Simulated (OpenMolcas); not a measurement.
**SiNH4ClO (SMILES N[SiH](O)Cl), step by step**

Wanted: the energy (HF/ANO-R0), then a single-point energy (CASSCF(2,2)/ANO-R1), then an energy scan (CASPT2(2,2)/ANO-R1), then an energy scan (SC-NEVPT2(2,2)/ANO-R1), then the energy along one coordinate (MC-PDFT[tPBE](2,2)/ANO-R1) of SiNH4ClO. 

The results are computed with OpenMolcas 26.06.

### 1 The system as given

SiNH4ClO: 8 atoms, total charge 0, spin state singlet. SMILES: `N[SiH](O)Cl`. The shape is that of a PBE0-D4/def2-TZVP optimisation. This is one conformer, not always the lowest.

Bond lengths: N1–Si2 1.700 Å, Si2–O3 1.631 Å, Si2–Cl4 2.058 Å, N1–H5 1.006 Å, N1–H6 1.007 Å, Si2–H7 1.474 Å, O3–H8 0.960 Å. Angles: N1–Si2–O3 111.2°, N1–Si2–Cl4 104.5°, O3–Si2–Cl4 112.6°, N1–Si2–H7 117.4°, O3–Si2–H7 103.8°, Cl4–Si2–H7 107.5°, Si2–N1–H5 120.7°, Si2–N1–H6 121.4°, Si2–O3–H8 116.7°, H5–N1–H6 112.4°.

### 2 The energy at HF/ANO-R0 (sfX2C) (run 1)

Input file mol.xyz:

```xyz
8

N     -0.749800     0.885600    -0.289000
Si     0.524400    -0.226200    -0.115300
O      0.551300    -0.861300     1.386900
Cl     0.173100    -1.641600    -1.566900
H     -1.217200     0.998000    -1.172700
H     -0.806900     1.712400     0.283000
H      1.896700     0.277200    -0.308600
H     -0.279500    -1.201200     1.726700
```

Input file step1.inp:

```
* ClH4NOSi Hartree-Fock

&GATEWAY
  Coord
  mol.xyz
  Basis
  ANO-R0
  Group
  NoSym

&SEWARD

&SCF
  PrOrbitals
  0

&LOCALISATION
  Occupied
  Freeze
  Pipek-Mezey

&LOCALISATION
  FileOrb
  $Project.LocOrb
  Virtual
  Pipek-Mezey
```

Command:

```
$ export MOLCAS_MEM=1860
$ pymolcas step1.inp > step1.log
```

The program printed:

```text
--- Start Module: gateway ---
[...]
--- Stop Module: gateway /rc=_RC_ALL_IS_WELL_ ---
[...]
      Basis functions           32
[...]
       Convergence after  11 Iterations
[...]
::    Total SCF energy                               -881.5687209473
[...]
      Total spin, S                                     0.0000000000
[...]
      Total electronic charge=   50.000000
      Total            charge=   -0.000000
[...]
      Dipole Moment (debye):
      Origin of the operator (angstrom)=    0.1921   -0.6528   -0.4058
                   X= -2.4900E+00               Y=  1.3600E+00               Z=  9.7942E-01           Total=  3.0015E+00
      Quadrupole Moment (debye*angstrom):
[...]
--- Start Module: localisation ---
[...]
--- Stop Module: localisation /rc=_RC_ALL_IS_WELL_ ---
--- Start Module: localisation ---
[...]
--- Stop Module: localisation /rc=_RC_ALL_IS_WELL_ ---
[...]
```

Wall time 3.3 s (1 thread of Arm Neoverse V1, shared host); peak memory 0.38 GiB.

### 3 The energy at CASSCF(2,2)/ANO-R1 (sfX2C, RICD fitting) (run 2)

mol.xyz is that of step 2.

Input file step2.inp:

```
* ClH4NOSi CASSCF
>>> EXPORT MOLCAS_PRINT=2

&gateway
 coord
 mol.xyz
 basis
 ANO-R0
 group
 NoSym

&seward

&rasscf
 fileorb
 $CurrDir/step1.LocOrb
 alter
 1
 1 21 25
 spin
 1
 nactel
 2 0 0
 inactive
 24
 ras2
 2
 orblisting
 Nothing
>>> COPY $Project.RunFile RUNFIL1
>>> COPY $Project.RasOrb INPORB

&gateway
 coord
 mol.xyz
 basis
 ANO-R1
 group
 NoSym
 ricd

&seward
>>> COPY $Project.RunFile RUNFIL2

&expbas

&rasscf
 fileorb
 $Project.ExpOrb
 spin
 1
 nactel
 2 0 0
 inactive
 24
 ras2
 2
 orblisting
 Nothing
 orbappear
 Compact
```

Command:

```
$ export MOLCAS_MEM=1860
$ pymolcas step2.inp > step2.log
```

The program printed:

```text
--- Start Module: gateway ---
[...]
      Basis functions           32
[...]
      Number of active orbitals                  2
[...]
      Spin quantum number                      0.0
[...]
      Active orbitals                            2
[...]
      Number of CSFs                             3
[...]
      Number of root(s) required                 1
[...]
      Convergence after 14 iterations
[...]
      printout of CI-coefficients larger than  0.05 for root  1
      energy=    -881.584999
      conf/sym  11     Coeff  Weight
             1  20   0.99417 0.98837
             3  02  -0.10783 0.01163
      Natural orbitals and occupation numbers for root  1
      sym 1:   1.976744   0.023256
      ************************************************************************************************************************
      *                                                    Final results                                                     *
[...]
::    RASSCF root number  1 Total energy:   -881.58499927
[...]
      Basis functions           84
[...]
      Convergence after 18 iterations
[...]
      Natural orbitals and occupation numbers for root  1
      sym 1:   1.982263   0.017737
      ************************************************************************************************************************
      *                                                    Final results                                                     *
[...]
::    RASSCF root number  1 Total energy:   -882.40356283
[...]
      Total electronic charge=   50.000000
      Total            charge=   -0.000000
[...]
      Dipole Moment (debye):
      Origin of the operator (angstrom)=    0.1921   -0.6528   -0.4058
                   X= -1.5898E+00               Y=  2.0235E+00               Z=  4.5865E-01           Total=  2.6139E+00
      Quadrupole Moment (debye*angstrom):
[...]
```

Run time: 12 s. Hardware: 1 thread of Arm Neoverse V1, shared host; peak memory 0.38 GiB.

### 4 The energy along one coordinate at CASPT2(2,2)/ANO-R1 (sfX2C, RICD fitting, ipea shift 0.25 Eh, pt2 variant SS) (run 3)

Input file step3.input:

```
>>> COPY $CurrDir/step2.RasOrb $Project.RasOrb
>>> ForEach K in (1, 2, 3, 4, 5, 6, 7, 8, 9)

&GATEWAY
  Coord=$CurrDir/point$K.xyz
  Basis=ANO-R1
  Group=NoSym
  RICD

&SEWARD

&RASSCF
  FileOrb=$Project.RasOrb
  Spin=1
  Nactel=2 0 0
  Inactive=24
  Ras2=2
  OrbListing=Nothing
  OrbAppear=Compact

&CASPT2
  Imaginary=0.2
  Frozen=12
>>> EndDo
```

Command:

```
$ export MOLCAS_MEM=1860
$ pymolcas step3.input > step3.log
```

The program printed:

```text
[...]
      Basis functions           84
[...]
      Number of active orbitals                  2
[...]
      Spin quantum number                      0.0
[...]
      Active orbitals                            2
[...]
      Number of CSFs                             3
[...]
      Number of root(s) required                 1
[...]
      Convergence after 13 iterations
[...]
      printout of CI-coefficients larger than  0.05 for root  1
      energy=    -882.391327
      conf/sym  11     Coeff  Weight
             1  20   0.99697 0.99394
             3  02  -0.07785 0.00606
      Natural orbitals and occupation numbers for root  1
      sym 1:   1.987879   0.012121
      ************************************************************************************************************************
      *                                                    Final results                                                     *
[...]
::    RASSCF root number  1 Total energy:   -882.39132719
[...]
::    CASPT2 Root  1     Total energy:   -882.97078966
[...]
      Convergence after 12 iterations
[...]
      Natural orbitals and occupation numbers for root  1
      sym 1:   1.982249   0.017751
      ************************************************************************************************************************
      *                                                    Final results                                                     *
[...]
      Convergence after 14 iterations
[...]
      Convergence after 17 iterations
[...]
      Convergence after 17 iterations
[...]
::    RASSCF root number  1 Total energy:   -882.23337703
[...]
::    CASPT2 Root  1     Total energy:   -882.78938747
[...]
      Convergence after 16 iterations
[...]
::    RASSCF root number  1 Total energy:   -882.22803919
[...]
      Reference weight:           0.84382
[...]
::    CASPT2 Root  1     Total energy:   -882.78099827
[...]
```

Wall time 75 s (1 thread of Arm Neoverse V1, shared host); peak memory 0.086 GiB.

The scan, from its lowest point:

```tsv
H8–O3 (Å)	energy (kJ/mol)
0.864	33.3
0.960	0.0
1.056	18.9
1.200	91.6
1.392	210.2
1.632	341.4
1.920	446.9
2.304	509.6
2.879	531.6
```

### 5 An energy scan at SC-NEVPT2(2,2)/ANO-R1 (sfX2C, RICD fitting, pt2 variant SC-NEVPT2) (run 4)

Input file step4.input:

```
* ClH4NOSi NEVPT2
>>> COPY $CurrDir/step2.RasOrb $Project.RasOrb
>>> ForEach K in (1, 2, 3, 4, 5, 6, 7, 8, 9)

&GATEWAY
  COORD=$CurrDir/point$K.xyz
  BASIS=ANO-R1
  GROUP=NoSym
  RICD

&SEWARD

&RASSCF
  FILEORB=$Project.RasOrb
  SPIN=1
  NACTEL=2 0 0
  INACTIVE=24
  RAS2=2
  ORBLISTING=Nothing
  ORBAPPEAR=Compact

&CASPT2
  SC-NEVPT2
  FROZEN=12
>>> EndDo
```

Command:

```
$ export MOLCAS_MEM=1860
$ pymolcas step4.input > step4.log
```

The program printed:

```text
--- Start Module: gateway ---
[...]
      Basis functions           84
[...]
      Number of active orbitals                  2
[...]
      Spin quantum number                      0.0
[...]
      Active orbitals                            2
[...]
      Number of CSFs                             3
[...]
      Number of root(s) required                 1
[...]
      Convergence after 13 iterations
[...]
      printout of CI-coefficients larger than  0.05 for root  1
      energy=    -882.391327
      conf/sym  11     Coeff  Weight
             1  20   0.99697 0.99394
             3  02  -0.07785 0.00606
      Natural orbitals and occupation numbers for root  1
      sym 1:   1.987879   0.012121
      ************************************************************************************************************************
      *                                                    Final results                                                     *
[...]
::    RASSCF root number  1 Total energy:   -882.39132719
[...]
::    SC-NEVPT2 Root  1     Total energy:   -882.97002558
[...]
      Convergence after 12 iterations
[...]
      Natural orbitals and occupation numbers for root  1
      sym 1:   1.982249   0.017751
      ************************************************************************************************************************
      *                                                    Final results                                                     *
[...]
      Convergence after 14 iterations
[...]
      Convergence after 17 iterations
[...]
      Convergence after 17 iterations
[...]
::    RASSCF root number  1 Total energy:   -882.23337703
[...]
::    SC-NEVPT2 Root  1     Total energy:   -882.78556792
[...]
      Convergence after 16 iterations
[...]
::    RASSCF root number  1 Total energy:   -882.22803919
[...]
::    SC-NEVPT2 Root  1     Total energy:   -882.77731068
[...]
```

Run time: 72 s. Hardware: 1 thread of Arm Neoverse V1, shared host; peak memory 0.087 GiB.

The scan, from its lowest point:

```tsv
H8–O3 (Å)	energy (kJ/mol)
0.864	35.9
0.960	0.0
1.056	16.6
1.200	87.3
1.392	206.9
1.632	343.6
1.920	455.3
2.304	520.2
2.879	541.9
```

### 6 An energy scan at MC-PDFT[tPBE](2,2)/ANO-R1 (sfX2C, RICD fitting) (run 5)

Input file step5.inp:

```
>>> EXPORT MOLCAS_PRINT=2
>>> COPY $CurrDir/step2.RasOrb $Project.RasOrb
>>> ForEach K in (1, 2, 3, 4, 5, 6, 7, 8, 9)
&GATEWAY
Coord
$CurrDir/point$K.xyz
Basis
ANO-R1
Group
NoSym
RICD
&SEWARD
&RASSCF
FileOrb
$Project.RasOrb
Spin
1
Nactel
2 0 0
Inactive
24
Ras2
2
OrbListing
Nothing
OrbAppear
Compact
&MCPDFT
KSDFT
T:PBE
>>> EndDo
```

Command:

```
$ export MOLCAS_MEM=1860
$ pymolcas step5.inp > step5.log
```

The program printed:

```text
--- Start Module: gateway ---
[...]
      Basis functions           84
[...]
      Number of active orbitals                  2
[...]
      Spin quantum number                      0.0
[...]
      Active orbitals                            2
[...]
      Number of CSFs                             3
[...]
      Number of root(s) required                 1
[...]
      Convergence after 13 iterations
[...]
      printout of CI-coefficients larger than  0.05 for root  1
      energy=    -882.391327
      conf/sym  11     Coeff  Weight
             1  20   0.99697 0.99394
             3  02  -0.07785 0.00606
      Natural orbitals and occupation numbers for root  1
      sym 1:   1.987879   0.012121
      ************************************************************************************************************************
      *                                                    Final results                                                     *
[...]
::    RASSCF root number  1 Total energy:   -882.39132719
[...]
::    MCPDFT root number  1 Total energy:   -883.86266190
[...]
      Convergence after 12 iterations
[...]
      Natural orbitals and occupation numbers for root  1
      sym 1:   1.982249   0.017751
      ************************************************************************************************************************
      *                                                    Final results                                                     *
[...]
      Convergence after 14 iterations
[...]
      Convergence after 17 iterations
[...]
      Convergence after 17 iterations
[...]
::    RASSCF root number  1 Total energy:   -882.23337703
[...]
::    MCPDFT root number  1 Total energy:   -883.67647910
[...]
      Convergence after 16 iterations
[...]
::    RASSCF root number  1 Total energy:   -882.22803919
[...]
::    MCPDFT root number  1 Total energy:   -883.66671654
[...]
```

Run time: 79 s. Hardware: 1 thread of Arm Neoverse V1, shared host; peak memory 0.087 GiB.

The scan, from its lowest point:

```tsv
H8–O3 (Å)	energy (kJ/mol)
0.864	35.4
0.960	0.0
1.056	16.0
1.200	84.3
1.392	199.3
1.632	332.9
1.920	449.7
2.304	524.2
2.879	549.9
```

### 7 Results

```
                                                   quantity          value
                             run 1, HF/ANO-R0: total energy  -881.56872 Eh
                            run 1, HF/ANO-R0: dipole moment         3.00 D
                              run 1, HF/ANO-R0: HOMO energy      -11.32 eV
                              run 1, HF/ANO-R0: LUMO energy        4.89 eV
                            run 1, HF/ANO-R0: HOMO–LUMO gap       16.20 eV
                    run 2, CASSCF(2,2)/ANO-R1: total energy  -882.40356 Eh
  run 2, CASSCF(2,2)/ANO-R1: dipole moment (CASSCF density)         2.61 D
       run 3, CASPT2(2,2)/ANO-R1: lowest energy of the scan  -882.98348 Eh
    run 4, SC-NEVPT2(2,2)/ANO-R1: lowest energy of the scan  -882.98371 Eh
run 5, MC-PDFT[tPBE](2,2)/ANO-R1: lowest energy of the scan  -883.87615 Eh
```

Mulliken charges (run 1, HF/ANO-R0) run from -0.79 on N1 to +0.88 on Si2; they depend strongly on the basis. Mulliken charges (run 2, CASSCF(2,2)/ANO-R1) run from -0.52 on N1 to +0.62 on Si2.
